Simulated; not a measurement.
# CH3AlClF2N: a relaxation

Wanted: the relaxed geometry, from a rough start. SMILES of the start: FC[NH][Al]([F])[Cl].

Method: RKS PBE0-D4/def2-SVP.

## Step 1: The structure to begin with

Bond lengths: F1–C2 1.394 Å, C2–N3 1.445 Å, N3–Al4 1.949 Å, Al4–F5 1.730 Å, Al4–Cl6 2.265 Å, C2–H7 1.088 Å, C2–H8 1.087 Å, N3–H9 1.097 Å. Angles: F1–C2–N3 110.3°, F1–C2–H7 112.7°, F1–C2–H8 107.4°, N3–C2–H7 108.7°, N3–C2–H8 107.3°, H7–C2–H8 110.4°, C2–N3–Al4 114.2°, C2–N3–H9 106.7°, Al4–N3–H9 102.8°, N3–Al4–F5 123.1°, N3–Al4–Cl6 116.2°, F5–Al4–Cl6 120.5°.

Structure file:

```xyz
9

F    -0.6070   -0.7758    1.6030
C    -0.7339   -1.0225    0.2369
N     0.4597   -0.6046   -0.4614
Al    0.7746    1.3184   -0.4241
F     2.1330    2.0391    0.3686
Cl   -0.8348    2.6137   -1.3515
H    -1.5901   -0.5158   -0.2029
H    -0.8235   -2.0980    0.1087
H     1.3106   -1.0008    0.1056
```

## Step 2: Relaxing end A

input.yaml

```yaml
crystal:
  periodic: [false, false, false]
  atoms:
    - { symbol: F, position_ang: [-0.607, -0.7758, 1.603] }
    - { symbol: C, position_ang: [-0.7339, -1.0225, 0.2369] }
    - { symbol: "N", position_ang: [0.4597, -0.6046, -0.4614] }
    - { symbol: Al, position_ang: [0.7746, 1.3184, -0.4241] }
    - { symbol: F, position_ang: [2.133, 2.0391, 0.3686] }
    - { symbol: Cl, position_ang: [-0.8348, 2.6137, -1.3515] }
    - { symbol: H, position_ang: [-1.5901, -0.5158, -0.2029] }
    - { symbol: H, position_ang: [-0.8235, -2.098, 0.1087] }
    - { symbol: H, position_ang: [1.3106, -1.0008, 0.1056] }
basis:
  gaussian: { orbitals: def2-SVP }
hamiltonian:
  xc: pbe0
  dispersion: d4
relax:
  f_tol: 0.02
  max_steps: 50
```

The run is started by

```sh
$ dft run input.yaml --threads 2 --pin off --max-ram 3072MiB --backend cpu --events-out ev --progress --plain --runs-dir out
```

What it wrote, shortened:

```text
Warning: RAYON_NUM_THREADS=2 ignored (pool sized by the plan → 2); use --threads N
[...]
Functional definition: PBE0
[...]
1108 factors; integrals over basis functions are off by at most 4.7e-4 eV
[...]
mean field -27105.59597298 eV, -996.1122791740 hartree, gradient 3.3e-5 eV, S^2 0.000000; 0 other end points of the search recorded, 0 dependent functions left out
[...]
reference -27105.59600218 eV, -996.1122802472 hartree; 32, 32 occupied and 75, 75 virtual orbitals, 1108 factors
relax step   1: F+E_penalty+E_count = -27105.75837959 eV  Δ(F+E_penalty+E_count) = +0.000e0 eV  max|allowed force component| = 2.117e0 eV/Å  Δτ_max = 0.0000 Å  (27 SCF iters, accepted)
[...]
relax step   3: F+E_penalty+E_count = -27106.55910467 eV  Δ(F+E_penalty+E_count) = -1.564e-1 eV  max|allowed force component| = 1.817e0 eV/Å  Δτ_max = 0.0694 Å  (29 SCF iters, accepted)
[...]
relax step   5: F+E_penalty+E_count = -27106.69940369 eV  Δ(F+E_penalty+E_count) = -8.336e-2 eV  max|allowed force component| = 2.950e-1 eV/Å  Δτ_max = 0.1995 Å  (29 SCF iters, accepted)
[...]
relax step   7: F+E_penalty+E_count = -27106.72088307 eV  Δ(F+E_penalty+E_count) = -6.128e-3 eV  max|allowed force component| = 1.668e-1 eV/Å  Δτ_max = 0.1275 Å  (29 SCF iters, accepted)
[...]
relax step   9: F+E_penalty+E_count = -27106.72367461 eV  Δ(F+E_penalty+E_count) = -1.802e-3 eV  max|allowed force component| = 1.922e-1 eV/Å  Δτ_max = 0.0510 Å  (29 SCF iters, accepted)
[...]
relax step  10: F+E_penalty+E_count = -27106.72574456 eV  Δ(F+E_penalty+E_count) = -2.070e-3 eV  max|allowed force component| = 3.416e-2 eV/Å  Δτ_max = 0.0202 Å  (30 SCF iters, accepted)
[...]
relax step  11: F+E_penalty+E_count = -27106.72592501 eV  Δ(F+E_penalty+E_count) = -1.804e-4 eV  max|allowed force component| = 1.138e-2 eV/Å  Δτ_max = 0.0096 Å  (23 SCF iters, accepted)
1108 factors; integrals over basis functions are off by at most 3.7e-4 eV
[...]
mean field -27106.55804846 eV, -996.1476347960 hartree, gradient 2.4e-5 eV, S^2 0.000000; 1 other end points of the search recorded, 0 dependent functions left out
[...]
reference -27106.55807653 eV, -996.1476358274 hartree; 32, 32 occupied and 75, 75 virtual orbitals, 1108 factors
Total energy: -27106.72595307 eV, -996.1538051767 hartree
Atom 0 at    -1.124087    -0.917013     1.531025 Å, force    -0.000588    -0.003843     0.000573 eV/Å
Atom 1 at    -0.717529    -1.008288     0.212979 Å, force    -0.000955    -0.004194     0.011122 eV/Å
Atom 2 at     0.532600    -0.383312    -0.004557 Å, force     0.007241     0.011383    -0.004932 eV/Å
Atom 3 at     0.778319     1.332060    -0.368350 Å, force     0.006634    -0.000865     0.001626 eV/Å
Atom 4 at     2.307953     1.961194    -0.331277 Å, force    -0.002588     0.000293    -0.000557 eV/Å
Atom 5 at    -0.836483     2.515761    -0.934552 Å, force    -0.000948     0.000305    -0.000969 eV/Å
Atom 6 at    -1.493445    -0.521665    -0.400395 Å, force    -0.005836    -0.000345    -0.007146 eV/Å
Atom 7 at    -0.677858    -2.082673    -0.035828 Å, force    -0.000739     0.001638     0.000378 eV/Å
Atom 8 at     1.319130    -0.942362     0.313855 Å, force    -0.002220    -0.004372    -0.000096 eV/Å
Dipole moment:     0.102064    -0.378175    -0.179167 e Å
```

Run time: 23 s. Hardware: 2 threads of AMD EPYC 9R14 (Zen 4), shared host; peak memory 0.26 GiB.

Step by step:

```tsv
step	energy from step 1 (eV)	largest force component (eV/Å)
1	0.0000	2.1167
2	-0.6443	1.6220
3	-0.8007	1.8167
4	-0.8577	1.5140
5	-0.9410	0.2950
6	-0.9564	0.1491
7	-0.9625	0.1668
8	-0.9635	0.1811
9	-0.9653	0.1922
10	-0.9674	0.0342
11	-0.9675	0.0114
```

Step 1 is the start.

After: Bond lengths: F1–C2 1.382 Å, C2–N3 1.414 Å, N3–Al4 1.771 Å, Al4–F5 1.654 Å, Al4–Cl6 2.081 Å, C2–H7 1.102 Å, C2–H8 1.104 Å, N3–H9 1.016 Å. Angles: F1–C2–N3 112.2°, F1–C2–H7 107.1°, F1–C2–H8 106.8°, N3–C2–H7 110.0°, N3–C2–H8 111.3°, H7–C2–H8 109.2°, C2–N3–Al4 125.6°, C2–N3–H9 113.1°, Al4–N3–H9 119.3°, N3–Al4–F5 119.5°, N3–Al4–Cl6 120.0°, F5–Al4–Cl6 120.5°.

## Step 3: Results

| quantity | value |
| --- | --- |
| end A | 10 moves, 0.968 eV lower |

**Reading.** The relaxation gains 0.97 eV in 10 moves, with F5 moving most (0.73 Å); the start's largest force component was 2.1 eV/Å.
